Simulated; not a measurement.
# Si3Ru: a trial structure relaxed, part 2 of 2

Where does Si3Ru go from the start given, A15 type (Pm-3n, No. 223)?

DFT PBE, scalar-relativistic, plane waves, PAW.

### 4 Full relaxation

The input, input.yaml:

```yaml
crystal:
  lattice:
    - [4.7755972917, 0.0, 0.0]
    - [0.0, 4.7755972917, 0.0]
    - [0.0, 0.0, 4.7755972917]
  atoms:
    - { symbol: Si, position: [0.0, 0.5, 0.25] }
    - { symbol: Si, position: [0.0, 0.5, 0.75] }
    - { symbol: Si, position: [0.25, 0.0, 0.5] }
    - { symbol: Si, position: [0.75, 0.0, 0.5] }
    - { symbol: Si, position: [0.5, 0.75, 0.0] }
    - { symbol: Si, position: [0.5, 0.25, 0.0] }
    - { symbol: Ru, position: [0.0, 0.0, 0.0] }
    - { symbol: Ru, position: [0.5, 0.5, 0.5] }
basis:
  ecutwfc: 420
kpoints:
  mp_grid: { grid: [8, 8, 8] }
hamiltonian:
  xc: pbe
scf:
  occupations: { method: gaussian, width: 0.1 }
output:
  forces: true
  stress: true
  eigenvalues: true
relax:
  adjacent_minimum: "off"
  f_tol: 0.01
  max_steps: 80
  cell: { stress_tol: 0.05 }
```

The run is started by

```bash
$ dft run input.yaml --threads 1 --pin off --max-ram 2560MiB --backend cpu --events-out ev --progress --plain --runs-dir out
```

Standard output, cut to the lines that bear on the results:

```text
Warning: RAYON_NUM_THREADS=1 ignored (pool sized by the plan → 1); use --threads N
[...]
Pseudopotentials: kind: paw
Pseudopotential: Si, paw, valence charge 4, recommended cutoff 420 eV (normal), Si.paw
Pseudopotential: Ru, paw, valence charge 16, recommended cutoff 420 eV (normal), Ru.paw
Functional definition: PBE
[...]
Crystal: 8 atoms, lattice volume = 108.914 Å³
Basis set: ecut = 420 eV, 2103 PW (Γ), exchange–correlation on 64×64×64 points (8 copies of the dense FFT grid, shifted against one another)
Bands: 36, of which v1, the nominal top of the filled ones, is band 28 counted from 1 (27 counted from 0)
Symmetry: 48 space group operations
Space group: Pm-3n (ITA 223), of the structure as read, at distance tolerance 4.8e-5 Å
k-points: 35 of 512
[...]
SCF iter   1: F=—  HF=-15571.618105 eV  |F-HF|=—  |Δ(HF+E_count)|=         —  Δρ=5.76e-3  dr2=4.05e-2  ethr=1.77e-3  ⟨swp⟩=6.4  Hψ=5567  notcnv=0
[...]
--- Band table (eV; the first three rows and the last of 35) ---
[...]
--- Relaxed structure (2 steps of the walk, 2 accepted, 1 SCFs on fresh bases) ---
  F+E_penalty+E_count = -15571.61654963 eV   max|allowed force component| = 1.943e-16 eV/Å   (the final SCF, on the basis selected at the relaxed cell)
  cell:  # Å, volume = 108.8217 Å³
    - [4.77424941742564, -2.0061770254033706e-36, -1.2037062152420224e-35]
    - [-2.0061770254033706e-36, 4.77424941742564, 0.0]
    - [-1.2037062152420224e-35, 0.0, 4.77424941742564]
  atoms:
    - { symbol: Si, position: [-1.6383480266796018e-35, 0.5, 0.25] }
    - { symbol: Si, position: [1.050223094025386e-35, 0.5, 0.7500000000000001] }
    - { symbol: Si, position: [0.25, 1.0019128317002178e-34, 0.5] }
    - { symbol: Si, position: [0.7500000000000001, -2.7515845063465106e-35, 0.5] }
    - { symbol: Si, position: [0.5, 0.7500000000000001, 1.1342409415474169e-35] }
    - { symbol: Si, position: [0.5, 0.25, 6.301338564152317e-36] }
    - { symbol: Ru, position: [-4.620981613711697e-36, 1.1132364796669091e-35, 5.461160088932007e-36] }
    - { symbol: Ru, position: [0.5, 0.5, 0.5] }
```

Run time: 13 s. Hardware: 1 thread of Intel Xeon 6975P-C (Granite Rapids), shared host; peak memory 0.45 GiB.

The steps of the relaxation:

| step | energy from step 1 (eV/cell) | largest force component (eV/Å) | pressure (GPa) | volume (Å³) |
| --- | --- | --- | --- | --- |
| 1 | 0.0000 | 0.0000 | -0.13 | 108.91 |
| 2 | -0.0001 | 0.0000 | 0.00 | 108.82 |
| 3 | 0.0000 | 0.0000 | 0.00 | 108.82 |

Step 1 is the start. Step 3 repeats the geometry before it on a plane-wave basis chosen anew for that cell, so its energy need not be comparable with the rows above.

|  | before | after | change |
| --- | --- | --- | --- |
| a (Å) | 4.776 | 4.774 | 0.0 % |
| b (Å) | 4.776 | 4.774 | 0.0 % |
| c (Å) | 4.776 | 4.774 | 0.0 % |
| volume (Å³/atom) | 13.61 | 13.60 | -0.1 % |
| shortest distance (Å) | 2.388 | 2.387 | 0.0 % |
| space group (0.01 Å) | Pm-3n | Pm-3n | same |

The run keeps the 48 symmetry operations of the start, so it could not have lowered the symmetry.

### 5 Changing settings: ecutwfc 450 eV, chi_scale 0.1

Edit input.yaml of step 4 so:

```diff
@@ -15,3 +15,3 @@
 basis:
-  ecutwfc: 420
+  ecutwfc: "450 eV"
 kpoints:
@@ -22,6 +22,7 @@
   occupations: { method: gaussian, width: 0.1 }
+  initial_density: { chi_scale: 0.1 }
 output:
   forces: true
+  eigenvalues: true
   stress: true
-  eigenvalues: true
 relax:
```

The run is started by

```bash
$ dft run input.yaml --threads 1 --pin off --max-ram 2560MiB --backend cpu --events-out ev --progress --plain --runs-dir out
```

Standard output, cut to the lines that bear on the results:

```text
Warning: RAYON_NUM_THREADS=1 ignored (pool sized by the plan → 1); use --threads N
[...]
[... 4 set-up lines as earlier in the session ...]
[...]
Crystal: 8 atoms, lattice volume = 108.914 Å³
Basis set: ecut = 450 eV, 2373 PW (Γ), exchange–correlation on 72×72×72 points (8 copies of the dense FFT grid, shifted against one another)
Bands: 36, of which v1, the nominal top of the filled ones, is band 28 counted from 1 (27 counted from 0)
[... 2 set-up lines as earlier in the session ...]
k-points: 35 of 512
[...]
SCF iter   1: F=—  HF=-15574.844163 eV  |F-HF|=—  |Δ(HF+E_count)|=         —  Δρ=1.20e-1  dr2=2.46e1  ethr=3.10e-3  ⟨swp⟩=6.7  Hψ=5585  notcnv=0  defer=1
[...]
--- Band table (eV; the first three rows and the last of 35) ---
[...]
--- Relaxed structure (2 steps of the walk, 2 accepted, 1 SCFs on fresh bases) ---
  F+E_penalty+E_count = -15571.61891803 eV   max|allowed force component| = 7.055e-17 eV/Å   (the final SCF, on the basis selected at the relaxed cell)
  cell:  # Å, volume = 108.8191 Å³
    - [4.774212055485656, 1.6049416203226965e-35, -8.024708101613482e-36]
    - [2.407412430484045e-35, 4.774212055485656, -5.015442563508426e-36]
    - [-8.024708101613482e-36, -5.015442563508426e-36, 4.774212055485656]
  atoms:
    - { symbol: Si, position: [-8.989909684857304e-35, 0.5, 0.25] }
    - { symbol: Si, position: [-4.284910223623574e-35, 0.5, 0.75] }
    - { symbol: Si, position: [0.25, 1.7759272519969273e-34, 0.5] }
    - { symbol: Si, position: [0.75, 3.5602562887460576e-35, 0.5] }
    - { symbol: Si, position: [0.5, 0.75, 9.136940918020858e-36] }
    - { symbol: Si, position: [0.5, 0.25, -1.774877028902902e-35] }
    - { symbol: Ru, position: [2.772588968227018e-35, -3.581260750626565e-35, 2.4155131162583877e-36] }
    - { symbol: Ru, position: [0.5, 0.5, 0.5] }
```

It took 17 s on 1 thread of Intel Xeon 6975P-C (Granite Rapids), shared host; peak memory 0.45 GiB.

| run | ending | energy change | pressure (GPa) | gap (eV) | force (eV/Å) | cycles | time |
| --- | --- | --- | --- | --- | --- | --- | --- |
| step 4 | converged | 0 | 0.0 | 0.00 | 0.00 | - | 13 s |
| variant | converged | -0.3 meV/atom | 0.0 | 0.00 | 0.00 | - | 17 s |

Changing the cutoff and start leaves the energy as it was (-0.3 meV/atom).

### 6 Results

This closing draws on all 2 parts. Changes of volume or cell count from the first structure of part 1.

Formation energies count from the elements, computed with the same settings in runs not shown here.

```
                          quantity                                                                      value
                              cell  a = 4.774 Å, b = 4.774 Å, c = 4.774 Å, α = 90.00°, β = 90.00°, γ = 90.00°
                       space group                                                            Pm-3n (No. 223)
                            volume                                                              13.60 Å³/atom
                   gap on the mesh                                                               none (metal)
formation energy from the elements                                                             +0.079 eV/atom
```

**Reading.** The space group stayed Pm-3n, and from the first guess the volume went from 14.93 to 13.60 Å³/atom. The formation energy of +0.08 eV/atom is positive, so the elements lie lower than this structure; another structure of the compound can lie lower.
